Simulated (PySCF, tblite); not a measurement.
# C₄H₁₂AsB₂N: geometry, infrared bands and NMR shifts

Wanted: the infrared bands and NMR shifts of C₄H₁₂AsB₂N (`CB(C)[C@@H]1C[AsH]BN1`), by calculation.

The runs use tblite 0.8.0 and PySCF 2.14.0, with density-fitted response routines of our own; the level of theory stands in each step. All values are computed, except where a source is named. Atoms are numbered from 0 throughout.

## (1) Starting geometry

20 atoms, charge 0, multiplicity 1; geometry from: force field or distance geometry start.

Bonds of the start (Å): C0–B1 1.60, B1–C2 1.58, B1–C3 1.61, C3–C4 1.53, C4–As5 1.96, As5–B6 2.01, B6–N7 1.52, N7–C3 1.48, C0–H8 1.11, C0–H9 1.10, C0–H10 1.12, C2–H11 1.11, C2–H12 1.11, C2–H13 1.11, C3–H14 1.12, C4–H15 1.11, C4–H16 1.12, As5–H17 1.56, B6–H18 1.19, N7–H19 1.05.

## (2) Optimising the geometry with GFN2-xTB

The job: settings as JSON, then the geometry in Å.

```
{"job": {"kind": "relax", "xc": "GFN2-xTB", "basis": "xTB"}, "charge": 0, "multiplicity": 1}
C     -1.868900    -1.168000     0.155300
B     -1.124300     0.219500    -0.100600
C     -1.952900     1.550300    -0.256500
C      0.481600     0.282500    -0.155400
C      1.023500    -0.486600    -1.362600
As     2.961500    -0.708400    -1.159300
B      2.491900    -0.633400     0.793500
N      1.049600    -0.273900     1.095600
H     -2.525600    -1.391000    -0.711400
H     -1.153500    -1.993300     0.290500
H     -2.501600    -1.087100     1.070300
H     -1.747300     2.001200    -1.248200
H     -1.687000     2.271300     0.550100
H     -3.044000     1.335900    -0.192900
H      0.779600     1.353200    -0.245500
H      0.570400    -1.496800    -1.432200
H      0.813600     0.079000    -2.302200
H      3.204200     0.831500    -1.213100
H      3.165700    -1.152000     1.621800
H      1.058400     0.476900     1.823100
```

Run with:

```bash
$ OMP_NUM_THREADS=1 python probes_run.py task.json out
```

One launch serves the whole session: the jobs run in the order shown.

What it wrote:

```text
step      E/eV     max force
  0    -609.64608    3.856
  1    -609.98041    2.620
  2    -610.21401    2.398
  3    -610.31241    0.968
  4    -610.40617    0.766
  5    -610.46301    0.809
  6    -610.51366    0.750
  7    -610.55254    0.588
  8    -610.57224    0.465
  9    -610.58791    0.369
 10    -610.60209    0.382
 11    -610.61352    0.375
 12    -610.62051    0.213
 13    -610.62543    0.179
 14    -610.63028    0.221
 15    -610.63555    0.266
 16    -610.64022    0.231
 17    -610.64358    0.182
 18    -610.64625    0.215
 19    -610.64857    0.151
 20    -610.65037    0.139
 21    -610.65204    0.130
 22    -610.65394    0.131
 23    -610.65618    0.148
 24    -610.65793    0.104
 25    -610.65915    0.086
 26    -610.66016    0.097
 27    -610.66128    0.123
 28    -610.66234    0.092
 29    -610.66319    0.073
 30    -610.66393    0.064
 31    -610.66463    0.076
 32    -610.66522    0.072
 33    -610.66571    0.057
 34    -610.66619    0.053
 35    -610.66688    0.080
 36    -610.66789    0.106
 37    -610.66916    0.100
 38    -610.67056    0.095
 39    -610.67212    0.098
 40    -610.67395    0.132
 41    -610.67586    0.146
 42    -610.67753    0.111
 43    -610.67885    0.080
 44    -610.67993    0.108
 45    -610.68103    0.112
 46    -610.68220    0.089
 47    -610.68328    0.078
 48    -610.68429    0.091
 49    -610.68524    0.082
 50    -610.68605    0.068
 51    -610.68674    0.053
 52    -610.68741    0.078
 53    -610.68816    0.087
 54    -610.68890    0.066
 55    -610.68948    0.061
 56    -610.68994    0.059
 57    -610.69041    0.056
 58    -610.69097    0.066
 59    -610.69156    0.057
 60    -610.69211    0.054
 61    -610.69266    0.056
 62    -610.69333    0.076
 63    -610.69409    0.065
 64    -610.69500    0.080
 65    -610.69603    0.078
 66    -610.69723    0.104
 67    -610.69855    0.109
 68    -610.69987    0.083
 69    -610.70119    0.103
 70    -610.70261    0.104
 71    -610.70413    0.119
 72    -610.70557    0.087
 73    -610.70669    0.074
 74    -610.70745    0.072
 75    -610.70792    0.060
 76    -610.70824    0.054
 77    -610.70853    0.040
 78    -610.70886    0.038
 79    -610.70915    0.063
 80    -610.70978    0.087
 81    -610.71054    0.078
 82    -610.71144    0.063
 83    -610.71233    0.055
 84    -610.71320    0.071
 85    -610.71394    0.073
 86    -610.71451    0.044
 87    -610.71485    0.038
 88    -610.71503    0.026
 89    -610.71516    0.024
 90    -610.71528    0.024
 91    -610.71539    0.028
 92    -610.71551    0.026
 93    -610.71562    0.028
 94    -610.71571    0.020
 95    -610.71579    0.019
 96    -610.71587    0.023
 97    -610.71597    0.024
 98    -610.71609    0.020
 99    -610.71618    0.021
100    -610.71627    0.023
101    -610.71637    0.023
102    -610.71653    0.027
103    -610.71674    0.036
104    -610.71698    0.036
105    -610.71720    0.037
106    -610.71740    0.029
107    -610.71759    0.029
108    -610.71779    0.035
109    -610.71800    0.038
110    -610.71821    0.035
111    -610.71844    0.033
112    -610.71869    0.031
113    -610.71899    0.043
114    -610.71938    0.057
115    -610.71988    0.062
116    -610.72038    0.048
117    -610.72073    0.034
118    -610.72089    0.022
119    -610.72095    0.017
120    -610.72100    0.013
121    -610.72103    0.012
122    -610.72105    0.010
```

The steps of the relaxation: (not every step is listed)

| step | energy from step 0 (eV) | largest force (eV/Å) |
| --- | --- | --- |
| 0 | 0.0000 | 3.8563 |
| 1 | -0.3343 | 2.6203 |
| 2 | -0.5679 | 2.3977 |
| 3 | -0.6663 | 0.9678 |
| 4 | -0.7601 | 0.7656 |
| 5 | -0.8169 | 0.8088 |
| 6 | -0.8676 | 0.7497 |
| 7 | -0.9065 | 0.5885 |
| 8 | -0.9262 | 0.4653 |
| 18 | -1.0002 | 0.2153 |
| 28 | -1.0163 | 0.0921 |
| 38 | -1.0245 | 0.0954 |
| 48 | -1.0382 | 0.0914 |
| 58 | -1.0449 | 0.0661 |
| 68 | -1.0538 | 0.0835 |
| 78 | -1.0628 | 0.0383 |
| 88 | -1.0689 | 0.0263 |
| 98 | -1.0700 | 0.0200 |
| 108 | -1.0717 | 0.0350 |
| 117 | -1.0747 | 0.0336 |
| 118 | -1.0748 | 0.0222 |
| 119 | -1.0749 | 0.0170 |
| 120 | -1.0749 | 0.0128 |
| 121 | -1.0750 | 0.0124 |
| 122 | -1.0750 | 0.0102 |

Distances of close pairs at the start and the end, largest changes first:

| bond | before (Å) | after (Å) | change (Å) |
| --- | --- | --- | --- |
| B6–N7 | 1.517 | 1.372 | -0.144 |
| C4–As5 | 1.961 | 1.998 | +0.037 |
| N7–H19 | 1.045 | 1.010 | -0.036 |
| As5–H17 | 1.560 | 1.524 | -0.036 |
| C2–H13 | 1.114 | 1.087 | -0.026 |
| C4–H16 | 1.117 | 1.091 | -0.025 |
| C0–H10 | 1.115 | 1.091 | -0.025 |
| B1–C3 | 1.608 | 1.585 | -0.023 |

The next job starts from the end point, and lists it.

## (3) Vibrational analysis with GFN2-xTB

The job: settings as JSON, then the geometry in Å.

```
{"job": {"kind": "ir", "xc": "GFN2-xTB", "basis": "xTB"}, "charge": 0, "multiplicity": 1}
C     -1.720404    -1.062755     0.575070
B     -1.078928     0.248075    -0.020535
C     -1.993390     1.386444    -0.613964
C      0.494957     0.428169    -0.063839
C      0.944330    -0.087259    -1.447499
As     2.838124    -0.711753    -1.321063
B      2.431293    -0.935733     0.656636
N      1.240777    -0.318860     0.949082
H     -2.426275    -1.512441    -0.122354
H     -0.996878    -1.825839     0.855862
H     -2.303313    -0.822577     1.465008
H     -1.558695     1.863191    -1.490330
H     -2.101074     2.175582     0.131929
H     -2.998008     1.059431    -0.871170
H      0.805106     1.484081     0.012246
H      0.342853    -0.956719    -1.735731
H      0.800608     0.677985    -2.211955
H      3.409784     0.682177    -1.090084
H      3.039417    -1.484875     1.495361
H      0.824568    -0.275647     1.867932
```

What it wrote:

```text
mode    cm-1     km/mol
  1      45.2      0.67
  2      49.7      0.86
  3      57.8      1.71
  4      72.9      0.44
  5     119.7      1.77
  6     177.6      0.76
  7     253.7      1.26
  8     274.3      0.85
  9     332.2      0.94
 10     380.5      5.29
 11     437.9      0.75
 12     487.9     10.99
 13     549.8      4.49
 14     561.9     66.33
 15     625.7      3.72
 16     667.4      5.20
 17     687.9     68.67
 18     716.3      1.70
 19     733.1      3.81
 20     775.0     74.90
 21     824.9     30.46
 22     844.9     80.75
 23     859.7     26.48
 24     883.5     51.80
 25     935.7     22.48
 26     971.4     32.50
 27    1072.7     40.82
 28    1085.1     18.10
 29    1152.8     99.88
 30    1158.3    153.39
 31    1183.9     99.64
 32    1244.9     33.51
 33    1274.4     51.44
 34    1299.7      9.05
 35    1385.9     43.95
 36    1392.9     24.21
 37    1434.8     57.28
 38    1457.0      0.91
 39    1484.4      0.90
 40    1488.4      1.65
 41    1491.6      0.46
 42    1499.6      1.84
 43    1766.3    878.65
 44    2606.0    240.15
 45    2819.9     73.18
 46    2906.9     60.41
 47    2961.0     40.23
 48    2989.5     10.02
 49    2994.2     39.89
 50    3013.5     26.17
 51    3024.8     24.65
 52    3026.2     39.72
 53    3036.6     40.36
 54    3423.1     12.00
```

The strongest bands and the atoms that carry them (share of the mass-weighted mode):

| cm⁻¹ | km/mol | atoms |
| --- | --- | --- |
| 775 | 74.9 | H18 46 %, B6 22 %, H19 16 %, H17 12 % |
| 845 | 80.8 | H13 18 %, H12 14 %, B1 13 %, C2 11 % |
| 1153 | 99.9 | B1 44 % |
| 1158 | 153.4 | B1 35 %, H16 17 %, H15 13 % |
| 1184 | 99.6 | B1 30 %, H14 19 %, H16 15 % |
| 1766 | 878.6 | H17 99 % |
| 2606 | 240.2 | H18 92 % |
| 2820 | 73.2 | H14 93 % |

## (4) Nuclear shieldings: PBE0/pcSseg-1

Settings changed since step 3:

```diff
@@ -1,2 +1,2 @@
-{"job": {"kind": "ir", "xc": "GFN2-xTB", "basis": "xTB"}, "charge": 0, "multiplicity": 1}
+{"job": {"kind": "nmr", "xc": "PBE0", "basis": "pcSseg-1"}, "charge": 0, "multiplicity": 1}
 C     -1.720404    -1.062755     0.575070
```

Method: GIAO PBE0/pcSseg-1 NMR shielding, non-relativistic, gas phase.

What it wrote:

```text
coarse grid: 73200 points
cycle   1  E = -2499.0730843632  dE = -5.581e-02  |g| = 8.266e-01  |ddm| = 4.038e+00
cycle   2  E = -2499.0644137532  dE =  8.671e-03  |g| = 7.133e-01  |ddm| = 9.866e-01
cycle   3  E = -2499.1482001069  dE = -8.379e-02  |g| = 1.515e-01  |ddm| = 6.505e-01
cycle   4  E = -2499.1531822222  dE = -4.982e-03  |g| = 6.060e-02  |ddm| = 1.945e-01
cycle   5  E = -2499.1540656397  dE = -8.834e-04  |g| = 9.810e-03  |ddm| = 5.325e-02
cycle   6  E = -2499.1540896988  dE = -2.406e-05  |g| = 2.560e-03  |ddm| = 1.228e-02
cycle   7  E = -2499.1540911513  dE = -1.453e-06  |g| = 1.050e-03  |ddm| = 2.997e-03
final grid: 155784 points
cycle   8  E = -2499.1540361458  dE =  9.339e-08  |g| = 1.522e-03  |ddm| = 4.043e-03
cycle   9  E = -2499.1540354415  dE =  7.043e-07  |g| = 2.320e-03  |ddm| = 3.097e-03
cycle  10  E = -2499.1540366896  dE = -1.248e-06  |g| = 1.332e-04  |ddm| = 1.828e-03
cycle  11  E = -2499.1540366933  dE = -3.758e-09  |g| = 2.616e-05  |ddm| = 1.139e-04
cycle  12  E = -2499.1540366935  dE = -1.573e-10  |g| = 8.111e-06  |ddm| = 3.112e-05
converged SCF energy = -2499.1540366935

GIAO shielding tensors (ppm)
atom      isotropic    diamagn.    paramagn.     s11        s22        s33       span
  0 C      177.783     253.546     -75.763    156.976    186.182    190.192     33.216
  1 B       16.298     188.173    -171.875    -41.841    -27.733    118.469    160.309
  2 C      173.454     253.059     -79.605    153.773    179.166    187.424     33.651
  3 C      119.019     249.853    -130.834     88.512    120.924    147.621     59.109
  4 C      163.897     251.095     -87.198    135.704    175.674    180.313     44.608
  5 As    1651.980    2877.447   -1225.467   1509.516   1584.174   1862.251    352.735
  6 B       53.217     195.523    -142.306     18.393     36.285    104.973     86.581
  7 N       99.679     321.581    -221.902     -9.365    134.049    174.353    183.719
  8 H       30.823      30.409       0.413     27.479     28.299     36.690      9.211
  9 H       30.481      32.728      -2.247     25.527     31.709     34.207      8.681
 10 H       31.127      30.112       1.015     26.920     28.889     37.571     10.651
 11 H       30.691      31.744      -1.053     26.150     31.058     34.867      8.717
 12 H       31.171      30.144       1.028     27.151     28.962     37.401     10.250
 13 H       30.631      30.176       0.455     26.751     29.333     35.808      9.058
 14 H       27.855      33.463      -5.609     23.121     27.025     33.417     10.295
 15 H       30.943      32.173      -1.231     23.980     31.174     37.674     13.693
 16 H       29.962      31.611      -1.649     23.303     29.110     37.474     14.171
 17 H       28.751      29.860      -1.109     21.952     24.676     39.624     17.672
 18 H       25.771      29.646      -3.875     24.835     25.148     27.329      2.493
 19 H       25.959      33.291      -7.333     20.502     25.312     32.061     11.558
```

It took 38 s on 1 thread of Arm Neoverse V2, shared host; peak memory 0.98 GiB.

Shifts follow as δ = σ(reference) − σ, with reference shieldings (ppm) from runs at the same level and on the same kind of geometry: 1H TMS 31.72, 13C TMS 186.9, 15N NH3 267.7, 11B BF3·OEt2 100.1, 75As AsH3 1989. The references are single molecules in the gas phase, so shifts against H2O, NH3, PH3, H3PO4 or CFCl3 are not on the usual liquid scales and can be off by tens of ppm. Shifts against hydride references such as AlH4− lie on their own scale. Atoms listed in one row are averaged.

| atoms | environment | σ (ppm) | δ (ppm) |
| --- | --- | --- | --- |
| C3 | sp3 CH bonded to B and N | 119.0 | 67.9 |
| C4 | sp3 CH2 bonded to As | 163.9 | 23.0 |
| C0, C2 | methyl carbon bonded to B | 175.6 | 11.3 |
| H18 | hydrogen on a boron bonded to As, N, in a 5-membered ring | 25.77 | 5.95 |
| H19 | hydrogen on a nitrogen bonded to C, B, in a 5-membered ring | 25.96 | 5.76 |
| H14 | hydrogen on an sp3 CH bonded to B and N | 27.85 | 3.86 |
| H17 | hydrogen on an arsenic bonded to C, B, in a 5-membered ring | 28.75 | 2.97 |
| H16 | hydrogen on an sp3 CH2 bonded to As | 29.96 | 1.75 |
| H8, H9, H10, H11, H12, H13 | hydrogen on a methyl carbon bonded to B | 30.82 | 0.90 |
| H15 | hydrogen on an sp3 CH2 bonded to As | 30.94 | 0.77 |
| B1 | boron bonded to 3 C | 16.3 | 83.8 |
| B6 | boron bonded to As, N, H, in a 5-membered ring | 53.2 | 46.9 |
| As5 | arsenic bonded to C, B, H, in a 5-membered ring | 1652 | 337 |
| N7 | nitrogen bonded to C, B, H, in a 5-membered ring | 99.7 | 168.0 |

The run also stored atomic charges by several schemes (e):

| atoms | Mulliken | IAO | Hirshfeld | ESP fit |
| --- | --- | --- | --- | --- |
| C0, C2 | -0.50 | -0.58 | -0.20 | -0.73 |
| B1 | 0.41 | 0.33 | 0.20 | 0.55 |
| C3 | -0.16 | -0.14 | -0.05 | 0.25 |
| C4 | -0.39 | -0.41 | -0.11 | -0.03 |
| As5 | -0.15 | 0.21 | 0.07 | -0.33 |
| B6 | 0.26 | -0.09 | 0.06 | 0.48 |
| N7 | -0.47 | -0.34 | -0.16 | -0.79 |

Mayer bond orders: C0–B1 1.08, B1–C2 1.06, B1–C3 0.94, C3–C4 1.00, C4–As5 1.00, As5–B6 0.93, B6–N7 1.39, N7–C3 0.91.

Ring of atoms C3, C4, As5, B6, N7: NICS(0) -5.0, NICS(1) -3.8, NICS(1)zz -2.9 ppm (means of both faces).

## (5) What came out

| quantity | value |
| --- | --- |
| strongest single infrared mode (GFN2-xTB) | 1766 cm⁻¹, 879 km/mol |
| zero-point energy (GFN2-xTB) | 98.6 kcal/mol |
| 13C shifts against TMS (PBE0/pcSseg-1, means over atoms taken as alike) | 67.9, 23.0, 11.3 ppm |
| 1H shifts against TMS (PBE0/pcSseg-1, means over atoms taken as alike) | 5.95, 5.76, 3.86, 2.97, 1.75, 0.90, 0.77 ppm |
| 11B shifts against BF3·OEt2 (PBE0/pcSseg-1) | 83.8, 46.9 ppm |
| 75As shifts against AsH3 (PBE0/pcSseg-1) | 337 ppm |
| 15N shifts against NH3 (PBE0/pcSseg-1) | 168.0 ppm |

**Reading.** Relaxing lowered the energy by 1.075 eV in 122 steps; the close pair that moved most is B6–N7, from 1.517 to 1.372 Å. No mode is imaginary among the 54: a minimum at this level. The strongest single mode, at 1766 cm⁻¹, moves mainly H17. Unscaled tight-binding wavenumbers are off by several per cent, some by more. Its intensities can rank the bands wrongly. C3 (sp3 CH bonded to B and N) lies farthest downfield among carbon, at 67.9 ppm; deshielded by the electronegative neighbour. At PBE0/pcSseg-1: The widest tensor belongs to As5: span 353 ppm, with a paramagnetic part of -1225 ppm. Spin-orbit coupling is left out, which matters for shieldings and couplings at and beside the heavy atoms.
